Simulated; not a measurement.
# PbSe2: a trial structure relaxed, part 2 of 3

The task: take a trial cell of PbSe2 to zero force and stress.

DFT PBE, scalar-relativistic, plane waves, PAW. The steps go on from the part before.

## Step 3: Relaxation on the finer mesh

input.yaml reads:

```yaml
crystal:
  lattice:
    - [4.3274935, 0.0, 0.0]
    - [0.0, 4.3274935, 0.0]
    - [0.0, 0.0, 6.12]
  atoms:
    - { symbol: Pb, position: [0.0, 0.0, 0.0] }
    - { symbol: Se, position: [0.0, 0.0, 0.5] }
    - { symbol: Se, position: [0.5, 0.5, 0.0] }
basis:
  ecutwfc: 420
kpoints:
  mp_grid: { grid: [12, 12, 8] }
hamiltonian:
  xc: pbe
scf:
  occupations: { method: gaussian, width: 0.1 }
output:
  forces: true
  stress: true
  eigenvalues: true
  write_density: true
  write_potential: true
  elf: true
  volumetric_format: npy
relax:
  adjacent_minimum: "off"
  f_tol: 0.01
  max_steps: 80
  cell: { stress_tol: 0.05 }
```

Run with:

```bash
dft run input.yaml --threads 1 --pin off --max-ram 2048MiB --backend cpu --events-out ev --progress --plain --runs-dir out
```

The program printed:

```text
Warning: RAYON_NUM_THREADS=1 ignored (pool sized by the plan → 1); use --threads N
Engine: dft, aarch64-unknown-linux-gnu
Pseudopotentials: kind: paw
Pseudopotential: Pb, paw, valence charge 14, recommended cutoff 420 eV (normal), Pb.paw
Pseudopotential: Se, paw, valence charge 16, recommended cutoff 420 eV (normal), Se.paw
Functional definition: PBE
  parameter kappa = 0.804
  parameter beta = 0.06672455060314922
  exchange = pbe_x(kappa = kappa, mu = beta*pi^2/3)
  correlation = pbe_c(beta = beta)
Crystal: 3 atoms, lattice volume = 114.610 Å³
Basis set: ecut = 420 eV, 2245 PW (Γ), exchange–correlation on 60×60×90 points (8 copies of the dense FFT grid, shifted against one another)
Bands: 28, of which v1, the nominal top of the filled ones, is band 23 counted from 1 (22 counted from 0)
Symmetry: 16 space group operations
Space group: P4/mmm (ITA 123), of the structure as read, at distance tolerance 4.9e-5 Å
k-points: 140 of 1152
Non-local potential: Pb, projectors of the file, l = 0: 2, l = 1: 2, l = 2: 2, l = 3: 2
Non-local potential: Se, projectors of the file, l = 0: 2, l = 1: 2, l = 2: 3, l = 3: 1
PAW form: soft (Blöchl's): semilocal exchange-correlation on the pseudo side does not see the compensation charge
PAW one-centre angular grid: Pb, 590 points (default); XC on 64 Gauss nodes
PAW one-centre angular grid: Se, 590 points (default); XC on 64 Gauss nodes
Initial density: superposition of atomic densities (neutral atoms: chi_scale 0, normalization atom), corrected by the library's trained network
Initial wavefunctions: pseudopotential atomic-orbital guess
Functional: x = pbe(κ = 0.804, μ = 0.2195149727645171), c = pbe(β = 0.06672455060314922)
SCF iter   1: F=—  HF=-22843.614398 eV  |F-HF|=—  |Δ(HF+E_count)|=         —  Δρ=4.02e-3  dr2=3.78e-2  ethr=1.77e-3  ⟨swp⟩=6.1  Hψ=16577  notcnv=0
preconditioner: auto → LDOS  [metal: Δε(μ)=0.000 eV  Ē_g=13.044 eV  σ=0.100 eV  W_gap=0.00  n_scr=28 (ndim 8)  ℏωp=17.7 eV  f_vac=0.160  D(μ)=7.18/eV (n_scr^D=66)  β→1.0]
SCF iter   2: F=—  HF=-22843.609197 eV  |F-HF|=—  |Δ(HF+E_count)|=   5.20e-3  Δρ=2.55e-3  dr2=2.23e-2  ethr=8.22e-5  ⟨swp⟩=2.0  Hψ=6134  notcnv=0  defer=1
SCF iter   3: F=—  HF=-22843.607639 eV  |F-HF|=—  |Δ(HF+E_count)|=   1.56e-3  Δρ=9.41e-4  dr2=2.42e-3  ethr=4.86e-5  ⟨swp⟩=1.0  Hψ=3913  notcnv=0  defer=1
SCF iter   4: F=—  HF=-22843.607478 eV  |F-HF|=—  |Δ(HF+E_count)|=   1.61e-4  Δρ=3.99e-4  dr2=5.75e-4  ethr=5.25e-6  ⟨swp⟩=1.0  Hψ=3913  notcnv=0  defer=1
SCF iter   5: F=—  HF=-22843.607424 eV  |F-HF|=—  |Δ(HF+E_count)|=   5.47e-5  Δρ=4.35e-5  dr2=2.58e-6  ethr=1.25e-6  ⟨swp⟩=1.1  Hψ=3922  notcnv=0  defer=1
SCF iter   6: F=—  HF=-22843.607372 eV  |F-HF|=—  |Δ(HF+E_count)|=   5.15e-5  Δρ=1.95e-5  dr2=1.03e-6  ethr=5.61e-9  ⟨swp⟩=2.0  Hψ=7168  notcnv=0  defer=1
SCF iter   7: F=—  HF=-22843.607372 eV  |F-HF|=—  |Δ(HF+E_count)|=   9.89e-9  Δρ=9.86e-6  dr2=3.18e-7  ethr=2.23e-9  ⟨swp⟩=1.0  Hψ=3913  notcnv=0  defer=1
SCF iter   8: F=-22843.607372 eV  HF=-22843.607372 eV  |F-HF|=3.36e-8  |Δ(HF+E_count)|=   2.58e-9  Δρ=3.28e-6  dr2=3.95e-8  ethr=2.17e-10  ⟨swp⟩=8.2  Hψ=22272  notcnv=0
the search or the solves at the SCF's close seem to have found levels that the self-consistency loop had missed (the run counts 1). By its estimate they hold under 1e-12 electrons; where the run keeps them, the occupations were computed again with them
SCF 1 converged in 8 iterations: F = -22843.607372 eV  dr2 = 3.95e-8
relax step   1: F+E_penalty+E_count = -22843.60737219 eV  Δ(F+E_penalty+E_count) = +0.000e0 eV  max|allowed force component| = 1.298e-30 eV/Å  Δτ_max = 0.0000 Å  P = -3.594 GPa  Ω = 114.610 Å³  (8 SCF iters, dr2 threshold 1.00e-7 eV, accepted)
Crystal: 3 atoms, lattice volume = 101.975 Å³
Basis set: ecut = 420 eV, 1955 PW (Γ), exchange–correlation on 60×60×90 points (8 copies of the dense FFT grid, shifted against one another)
Initial density: handed on by an earlier stage of this run
Initial wavefunctions: those handed on with the density
iter 1 solved again at ethr=1.94e-5 eV; its pass at ethr=3.10e-3 eV (dr2=8.91e-3 eV) is discarded
SCF iter   1: F=—  HF=-22843.815944 eV  |F-HF|=—  |Δ(HF+E_count)|=         —  Δρ=3.08e-3  dr2=8.11e-3  ethr=1.94e-5  ⟨swp⟩=2.3  Hψ=22100  notcnv=0
preconditioner: auto → LDOS  [metal: Δε(μ)=0.004 eV  Ē_g=13.472 eV  σ=0.100 eV  W_gap=0.02  n_scr=20 (ndim 8)  ℏωp=18.7 eV  f_vac=0.116  D(μ)=5.58/eV (n_scr^D=48)  β→1.0]
SCF iter   2: F=—  HF=-22843.815482 eV  |F-HF|=—  |Δ(HF+E_count)|=   4.63e-4  Δρ=1.30e-3  dr2=3.88e-3  ethr=1.76e-5  ⟨swp⟩=2.0  Hψ=5007  notcnv=0
SCF iter   3: F=—  HF=-22843.815171 eV  |F-HF|=—  |Δ(HF+E_count)|=   3.11e-4  Δρ=4.18e-4  dr2=3.83e-4  ethr=8.43e-6  ⟨swp⟩=1.6  Hψ=4087  notcnv=0
SCF iter   4: F=—  HF=-22843.815155 eV  |F-HF|=—  |Δ(HF+E_count)|=   1.61e-5  Δρ=1.26e-4  dr2=5.29e-5  ethr=8.32e-7  ⟨swp⟩=1.3  Hψ=4023  notcnv=0
SCF iter   5: F=—  HF=-22843.815153 eV  |F-HF|=—  |Δ(HF+E_count)|=   2.01e-6  Δρ=1.98e-5  dr2=6.49e-7  ethr=1.15e-7  ⟨swp⟩=1.7  Hψ=4669  notcnv=0
SCF iter   6: F=-22843.815153 eV  HF=-22843.815153 eV  |F-HF|=1.31e-8  |Δ(HF+E_count)|=   2.86e-8  Δρ=6.87e-6  dr2=4.39e-8  ethr=6.52e-10  ⟨swp⟩=10.7  Hψ=34488  notcnv=0
SCF 2 converged in 6 iterations: F = -22843.815153 eV  dr2 = 4.39e-8
relax step   2: F+E_penalty+E_count = -22843.81515257 eV  Δ(F+E_penalty+E_count) = -2.078e-1 eV  max|allowed force component| = 1.643e-32 eV/Å  Δτ_max = 0.0000 Å  P = -1.456 GPa  Ω = 101.975 Å³  energy of the carried Pulay correction = +8.176e-4 eV  (6 SCF iters, dr2 threshold 3.00e-7 eV, accepted)
Crystal: 3 atoms, lattice volume = 94.959 Å³
Basis set: ecut = 420 eV, 1875 PW (Γ), exchange–correlation on 60×60×90 points (8 copies of the dense FFT grid, shifted against one another)
iter 1 solved again at ethr=8.10e-5 eV; its pass at ethr=3.10e-3 eV (dr2=3.73e-2 eV) is discarded
SCF iter   1: F=—  HF=-22843.847237 eV  |F-HF|=—  |Δ(HF+E_count)|=         —  Δρ=3.61e-3  dr2=3.72e-2  ethr=8.10e-5  ⟨swp⟩=1.2  Hψ=20305  notcnv=0
preconditioner: auto → LDOS  [metal: Δε(μ)=0.008 eV  Ē_g=13.744 eV  σ=0.100 eV  W_gap=0.05  n_scr=20 (ndim 8)  ℏωp=19.4 eV  f_vac=0.090  D(μ)=5.73/eV (n_scr^D=58)  β→1.0]
SCF iter   2: F=—  HF=-22843.844631 eV  |F-HF|=—  |Δ(HF+E_count)|=   2.61e-3  Δρ=1.30e-3  dr2=5.02e-3  ethr=8.09e-5  ⟨swp⟩=1.0  Hψ=3920  notcnv=0
SCF iter   3: F=—  HF=-22843.844253 eV  |F-HF|=—  |Δ(HF+E_count)|=   3.79e-4  Δρ=4.76e-4  dr2=6.04e-4  ethr=1.09e-5  ⟨swp⟩=1.0  Hψ=3926  notcnv=0
SCF iter   4: F=—  HF=-22843.844200 eV  |F-HF|=—  |Δ(HF+E_count)|=   5.32e-5  Δρ=7.40e-5  dr2=4.73e-6  ethr=1.31e-6  ⟨swp⟩=2.1  Hψ=6506  notcnv=0
SCF iter   5: F=—  HF=-22843.844215 eV  |F-HF|=—  |Δ(HF+E_count)|=   1.50e-5  Δρ=3.31e-5  dr2=2.97e-6  ethr=6.52e-10  ⟨swp⟩=12.0  Hψ=36362  notcnv=0
SCF iter   6: F=-22843.844214 eV  HF=-22843.844214 eV  |F-HF|=9.06e-8  |Δ(HF+E_count)|=   8.07e-7  Δρ=7.88e-6  dr2=1.27e-7  ethr=6.52e-10  ⟨swp⟩=6.8  Hψ=27110  notcnv=0
SCF 3 converged in 6 iterations: F = -22843.844214 eV  dr2 = 1.27e-7
relax step   3: F+E_penalty+E_count = -22843.84421380 eV  Δ(F+E_penalty+E_count) = -2.906e-2 eV  max|allowed force component| = 4.520e-31 eV/Å  Δτ_max = 0.0000 Å  P = +0.747 GPa  Ω = 94.959 Å³  energy of the carried Pulay correction = +1.349e-3 eV  (6 SCF iters, dr2 threshold 3.00e-7 eV, accepted)
Crystal: 3 atoms, lattice volume = 96.901 Å³
Basis set: ecut = 420 eV, 1907 PW (Γ), exchange–correlation on 60×60×90 points (8 copies of the dense FFT grid, shifted against one another)
iter 1 solved again at ethr=5.95e-6 eV; its pass at ethr=3.10e-3 eV (dr2=2.74e-3 eV) is discarded
SCF iter   1: F=—  HF=-22843.850905 eV  |F-HF|=—  |Δ(HF+E_count)|=         —  Δρ=1.14e-3  dr2=2.68e-3  ethr=5.95e-6  ⟨swp⟩=2.0  Hψ=21182  notcnv=0
preconditioner: auto → LDOS  [metal: Δε(μ)=0.003 eV  Ē_g=13.675 eV  σ=0.100 eV  W_gap=0.02  n_scr=20 (ndim 8)  ℏωp=19.2 eV  f_vac=0.101  D(μ)=5.73/eV (n_scr^D=56)  β→1.0]
SCF iter   2: F=—  HF=-22843.850726 eV  |F-HF|=—  |Δ(HF+E_count)|=   1.79e-4  Δρ=4.51e-4  dr2=6.75e-4  ethr=5.83e-6  ⟨swp⟩=1.0  Hψ=3920  notcnv=0
SCF iter   3: F=—  HF=-22843.850682 eV  |F-HF|=—  |Δ(HF+E_count)|=   4.43e-5  Δρ=2.14e-4  dr2=4.51e-5  ethr=1.47e-6  ⟨swp⟩=1.0  Hψ=3924  notcnv=0
SCF iter   4: F=—  HF=-22843.850676 eV  |F-HF|=—  |Δ(HF+E_count)|=   5.55e-6  Δρ=2.47e-5  dr2=7.34e-7  ethr=9.81e-8  ⟨swp⟩=2.0  Hψ=7075  notcnv=0
SCF iter   5: F=—  HF=-22843.850676 eV  |F-HF|=—  |Δ(HF+E_count)|=   3.13e-7  Δρ=1.48e-5  dr2=7.29e-7  ethr=6.52e-10  ⟨swp⟩=10.7  Hψ=34517  notcnv=0
SCF iter   6: F=-22843.850676 eV  HF=-22843.850676 eV  |F-HF|=5.81e-8  |Δ(HF+E_count)|=   1.05e-8  Δρ=5.52e-6  dr2=8.41e-8  ethr=6.52e-10  ⟨swp⟩=7.0  Hψ=24604  notcnv=0
SCF 4 converged in 6 iterations: F = -22843.850676 eV  dr2 = 8.41e-8
relax step   4: F+E_penalty+E_count = -22843.85067565 eV  Δ(F+E_penalty+E_count) = -6.462e-3 eV  max|allowed force component| = 3.718e-29 eV/Å  Δτ_max = 0.0000 Å  P = +0.039 GPa  Ω = 96.901 Å³  energy of the carried Pulay correction = +1.195e-3 eV  (6 SCF iters, dr2 threshold 3.00e-7 eV, accepted)
Crystal: 3 atoms, lattice volume = 96.953 Å³
Basis set: ecut = 420 eV, 1891 PW (Γ), exchange–correlation on 60×60×90 points (8 copies of the dense FFT grid, shifted against one another)
iter 1 solved again at ethr=1.51e-5 eV; its pass at ethr=3.10e-3 eV (dr2=6.96e-3 eV) is discarded
SCF iter   1: F=—  HF=-22843.852336 eV  |F-HF|=—  |Δ(HF+E_count)|=         —  Δρ=1.53e-3  dr2=6.96e-3  ethr=1.51e-5  ⟨swp⟩=1.9  Hψ=18547  notcnv=0
preconditioner: auto → LDOS  [metal: Δε(μ)=0.006 eV  Ē_g=13.674 eV  σ=0.100 eV  W_gap=0.03  n_scr=20 (ndim 8)  ℏωp=19.2 eV  f_vac=0.100  D(μ)=5.80/eV (n_scr^D=56)  β→1.0]
SCF iter   2: F=—  HF=-22843.851790 eV  |F-HF|=—  |Δ(HF+E_count)|=   5.47e-4  Δρ=5.86e-4  dr2=1.19e-3  ethr=1.51e-5  ⟨swp⟩=1.0  Hψ=3920  notcnv=0
SCF iter   3: F=—  HF=-22843.851700 eV  |F-HF|=—  |Δ(HF+E_count)|=   8.99e-5  Δρ=1.95e-4  dr2=4.37e-5  ethr=2.58e-6  ⟨swp⟩=1.8  Hψ=4140  notcnv=0
SCF iter   4: F=—  HF=-22843.851685 eV  |F-HF|=—  |Δ(HF+E_count)|=   1.48e-5  Δρ=3.27e-5  dr2=1.30e-6  ethr=9.50e-8  ⟨swp⟩=2.0  Hψ=7109  notcnv=0
SCF iter   5: F=—  HF=-22843.851685 eV  |F-HF|=—  |Δ(HF+E_count)|=   2.79e-7  Δρ=1.54e-5  dr2=4.52e-7  ethr=4.62e-10  ⟨swp⟩=10.7  Hψ=35116  notcnv=0
SCF iter   6: F=-22843.851685 eV  HF=-22843.851685 eV  |F-HF|=1.12e-8  |Δ(HF+E_count)|=   9.65e-8  Δρ=4.11e-6  dr2=1.84e-8  ethr=4.62e-10  ⟨swp⟩=8.9  Hψ=26055  notcnv=0
SCF 5 converged in 6 iterations: F = -22843.851685 eV  dr2 = 1.84e-8
relax step   5: F+E_penalty+E_count = -22843.85168465 eV  Δ(F+E_penalty+E_count) = -1.009e-3 eV  max|allowed force component| = 9.368e-31 eV/Å  Δτ_max = 0.0000 Å  P = +0.035 GPa  Ω = 96.953 Å³  energy of the carried Pulay correction = +1.191e-3 eV  (6 SCF iters, dr2 threshold 2.13e-7 eV, accepted)
Basis set: ecut = 420 eV, 1891 PW (Γ), exchange–correlation on 60×60×80 points (8 copies of the dense FFT grid, shifted against one another)
Initial wavefunctions: pseudopotential atomic-orbital guess (no wavefunctions were taken with the density)
iter 1 solved again at ethr=1.92e-7 eV; its pass at ethr=3.10e-3 eV (dr2=8.85e-5 eV) is discarded
SCF iter   1: F=—  HF=-22843.850751 eV  |F-HF|=—  |Δ(HF+E_count)|=         —  Δρ=1.21e-4  dr2=2.51e-6  ethr=1.92e-7  ⟨swp⟩=3.5  Hψ=26663  notcnv=0
preconditioner: auto → LDOS  [metal: Δε(μ)=0.006 eV  Ē_g=13.675 eV  σ=0.100 eV  W_gap=0.03  n_scr=20 (ndim 8)  ℏωp=19.2 eV  f_vac=0.102  D(μ)=5.74/eV (n_scr^D=56)  β→1.0]
SCF iter   2: F=—  HF=-22843.850741 eV  |F-HF|=—  |Δ(HF+E_count)|=   1.01e-5  Δρ=3.04e-5  dr2=7.27e-7  ethr=5.45e-9  ⟨swp⟩=2.0  Hψ=7166  notcnv=0
SCF iter   3: F=—  HF=-22843.850740 eV  |F-HF|=—  |Δ(HF+E_count)|=   8.44e-7  Δρ=7.09e-6  dr2=2.89e-8  ethr=1.58e-9  ⟨swp⟩=2.0  Hψ=7164  notcnv=0
SCF iter   4: F=—  HF=-22843.850740 eV  |F-HF|=—  |Δ(HF+E_count)|=   1.45e-8  Δρ=1.88e-6  dr2=2.12e-9  ethr=6.27e-11  ⟨swp⟩=2.0  Hψ=7168  notcnv=0
SCF iter   5: F=—  HF=-22843.850740 eV  |F-HF|=—  |Δ(HF+E_count)|=  1.75e-10  Δρ=4.65e-7  dr2=4.64e-10  ethr=4.61e-12  ⟨swp⟩=2.0  Hψ=5168  notcnv=0
SCF iter   6: F=-22843.850740 eV  HF=-22843.850740 eV  |F-HF|=3.64e-12  |Δ(HF+E_count)|=  6.91e-11  Δρ=1.09e-7  dr2=1.87e-11  ethr=1.00e-12  ⟨swp⟩=4.8  Hψ=20546  notcnv=0
SCF 6 converged in 6 iterations: F = -22843.850740 eV  dr2 = 1.87e-11
relax step   6: F+E_penalty+E_count = -22843.85074011 eV  Δ(F+E_penalty+E_count) = +9.445e-4 eV  max|allowed force component| = 6.574e-32 eV/Å  Δτ_max = 0.0000 Å  P = +0.029 GPa  Ω = 96.953 Å³  stress off target by 3.94e-2 GPa  SCF on the basis re-selected at this cell (its energy is not comparable with the rows above)  (6 SCF iters)
basis re-selected at this cell: Δ(F+E_penalty+E_count) = +9.445e-4 eV, ΔP = -0.006 GPa vs the last step (what re-selecting the basis moved, of the pressure what is left beyond the Pulay correction that the steps carried, after the strain that the cell walked since its last selection, with what the two solves' SCF thresholds leave and, on support functions, any second-order correction that the steps lacked; it is no measure of the basis error at this ecutwfc). The dense FFT grid was sized anew with the basis: this SCF ran on 30×30×40 points, the steps before it on 30×30×45, so part of this shift can come from that change (see relax.cell in the input reference). This SCF's stress stands 3.94e-2 GPa from its target on what of the cell is left free (relax.cell.stress_tol is 5.00e-2 GPa) and its largest allowed force component is 6.57e-32 eV/Å (relax.f_tol is 1.00e-2 eV/Å): within both
SCF converged after 6 iterations
Free energy (F): -22843.850740 eV
Harris-Foulkes:  -22843.850740 eV  (|F-HF|=3.64e-12)
Internal energy: -22843.822033 eV  (E = F + TS)
E sigma→0 (E₀):  -22843.836386 eV
Entropy (-TS):   -0.028707 eV (-9.569 meV/atom)
Fermi energy:    5.708236 eV
--- Per-component energies (eV) ---
  E_band       = -918.981103
  E_kinetic    = 522.559936
  E_local      = -6630.838323  (includes V_loc(G=0)·N_el)
  E_nonlocal   = -840.039050
  E_hartree    = 3127.202122
  E_xc         = -426.025790
  E_vxc        = -324.627512  (∫ρ·V_xc dr)
  E_paw        = -14230.335790  (= ΣΔE_a)
  E_vpaw       = 99.560883  (= ΣTr[D̂ρ^β])
  E_aug_tail   = -0.001146  (compensation charges beyond the density's cutoff)
  E_ewald      = -4366.343991
  E_smearing   = -0.028707  (= −TS)
  E_closure    = -0.000000  (closes the sum)
  Σ components = -22843.850740   (vs F -22843.850740, Δ=0.00e0)
--- Forces (eV/Å), atoms counted from 1 ---
  atom   1  Pb     0.00000000     0.00000000     0.00000000
  atom   2  Se    -0.00000000     0.00000000     0.00000000
  atom   3  Se    -0.00000000     0.00000000     0.00000000
  max |Σ_I F_I| component: 1.48e-31 eV/Å
--- Stress (GPa, compression-positive) ---
        0.039372       0.000000       0.000000
        0.000000       0.039372       0.000000
        0.000000       0.000000       0.008704
  P = ⅓ Tr σ = 0.0291 GPa (0.291 kbar)
--- Band table (eV; the first three rows and the last of 140) ---
  k-point 0: bands = ["-41.2888", "-41.2859", "-41.2675", "-41.2365", "-41.2365", "-41.1849", "-41.1849", "-41.1536", "-41.1534", "-41.1533", "-10.9273", "-10.8128", "-10.7873", "-10.7279", "-10.7279", "-7.3728", "-5.5156", "0.0343", "1.7751", "3.3271", "3.3271", "5.5267", "5.8823", "5.8823", "10.9076", "11.1386", "12.4659", "12.4659"]
  k-point 1: bands = ["-41.2888", "-41.2859", "-41.2675", "-41.2365", "-41.2365", "-41.1849", "-41.1849", "-41.1536", "-41.1534", "-41.1533", "-10.9220", "-10.8128", "-10.7873", "-10.7282", "-10.7282", "-7.3375", "-5.5842", "-0.2215", "2.2207", "3.3465", "3.3465", "5.5186", "5.8554", "5.8554", "10.9482", "11.3144", "12.3352", "12.3352"]
  k-point 2: bands = ["-41.2888", "-41.2859", "-41.2675", "-41.2365", "-41.2365", "-41.1849", "-41.1849", "-41.1536", "-41.1534", "-41.1533", "-10.9093", "-10.8128", "-10.7873", "-10.7287", "-10.7287", "-7.2390", "-5.7637", "-0.6054", "3.0918", "3.3951", "3.3951", "5.5566", "5.7884", "5.7884", "11.0577", "11.5308", "11.8369", "12.0960"]
  k-point 139: bands = ["-41.2889", "-41.2856", "-41.2674", "-41.2365", "-41.2365", "-41.1850", "-41.1850", "-41.1537", "-41.1532", "-41.1532", "-10.9623", "-10.8069", "-10.7444", "-10.7444", "-10.7247", "-5.7925", "-5.6981", "-2.0337", "1.5668", "1.5668", "4.4684", "4.4684", "4.8927", "6.3539", "8.9811", "12.4278", "12.4278", "13.6439"]
--- Relaxed structure (5 steps of the walk, 5 accepted, 1 SCFs on fresh bases) ---
  F+E_penalty+E_count = -22843.85074011 eV   max|allowed force component| = 6.574e-32 eV/Å   (the final SCF, on the basis selected at the relaxed cell)
  cell:  # Å, volume = 96.9528 Å³
    - [4.13090782274922, -1.630018092640362e-33, 0.0]
    - [-1.630018092640362e-33, 4.13090782274922, 0.0]
    - [0.0, 0.0, 5.6815821746425765]
  atoms:
    - { symbol: Pb, position: [4.4388616685934425e-35, 8.692287862780895e-37, 0.0] }
    - { symbol: Se, position: [2.161482248544849e-35, 3.476915145112357e-36, 0.5] }
    - { symbol: Se, position: [0.5, 0.5, 0.0] }
```

It took 3.4 min on 1 thread of Arm Neoverse V1, shared host; peak memory 0.61 GiB.

Relaxation path:

```
step  energy from step 1 (eV/cell)  largest force component (eV/Å)  pressure (GPa)  volume (Å³)
   1                        0.0000                          0.0000           -3.59       114.61
   2                       -0.2078                          0.0000           -1.46       101.98
   3                       -0.2368                          0.0000            0.75        94.96
   4                       -0.2433                          0.0000            0.04        96.90
   5                       -0.2443                          0.0000            0.04        96.95
   6                       -0.2434                          0.0000            0.03        96.95
```

Step 1 is the start. Step 6 repeats the geometry before it on a plane-wave basis chosen anew for that cell, so its energy need not be comparable with the rows above.

|  | before | after | change |
| --- | --- | --- | --- |
| a (Å) | 4.327 | 4.131 | -4.5 % |
| b (Å) | 4.327 | 4.131 | -4.5 % |
| c (Å) | 6.120 | 5.682 | -7.2 % |
| volume (Å³/atom) | 38.20 | 32.32 | -15.4 % |
| shortest distance (Å) | 3.060 | 2.841 | -7.2 % |
| space group (0.01 Å) | P4/mmm | P4/mmm | same |

Forces and stress were held to the start's 16 operations: a distortion of lower symmetry was not tested.

Density in a lattice plane of the grid's cell (edges 4.13 and 5.68 Å, at 0.000 of the third edge), which holds Pb and Se.

Ten even steps from ' ' (0.02 e/Å³) to '@' (41.44 e/Å³):
```
....                              ..
                                    
                                    
                                    
                                    
                                    
                                    
..                                  
++--..                          ..--
@@**::                          ::**
++--..                          ..--
..                                  
                                    
                                    
                                    
                                    
                                    
                                    
....                              ..
::::..                          ..::
```
Columns run along the first of these edges and rows up along the second, over one cell in 18 and 20 even steps from the bottom left corner. Atoms in the plane (fractional): Pb at (0.00, 0.00), Se at (0.00, 0.50).

ELF in the same plane.

Ten even steps from ' ' (0.00) to '@' (0.82):
```
    ::====--::..      ..::--====::  
::::======--::..      ..::--======::
========--::..          ..::--======
--------::..              ..::------
======--::..              ..::--====
######**++--..          ..--++**####
@@@@@@%%%%**==::      ::==**%%%%@@@@
##%%@@@@@@%%##--..  ..--##%%@@@@@@%%
--==##@@@@@@%%++..  ..++%%@@@@@@##==
..--**@@@@@@%%++..  ..++%%@@@@@@**--
--==##@@@@@@%%++..  ..++%%@@@@@@##==
##%%@@@@@@%%##--..  ..--##%%@@@@@@%%
@@@@@@%%%%**==::      ::==**%%%%@@@@
######**++--..          ..--++**####
======--::..              ..::--====
--------::..              ..::------
========--::..          ..::--======
::::======--::..      ..::--======::
    ::====--::..      ..::--====::  
    ..--==--::..      ..::--==--..  
```
Columns run along the first of these edges and rows up along the second, over one cell in 18 and 20 even steps from the bottom left corner. Atoms in the plane (fractional): Pb at (0.00, 0.00), Se at (0.00, 0.50).

Both are smooth fields of the valence electrons: close to the nuclei they are not physical.

Maxima of ELF outside the ion cores: 0.84 beside Se, off the lines to its neighbours, 1.0 Å from Se.

[end of part 2 of 3]
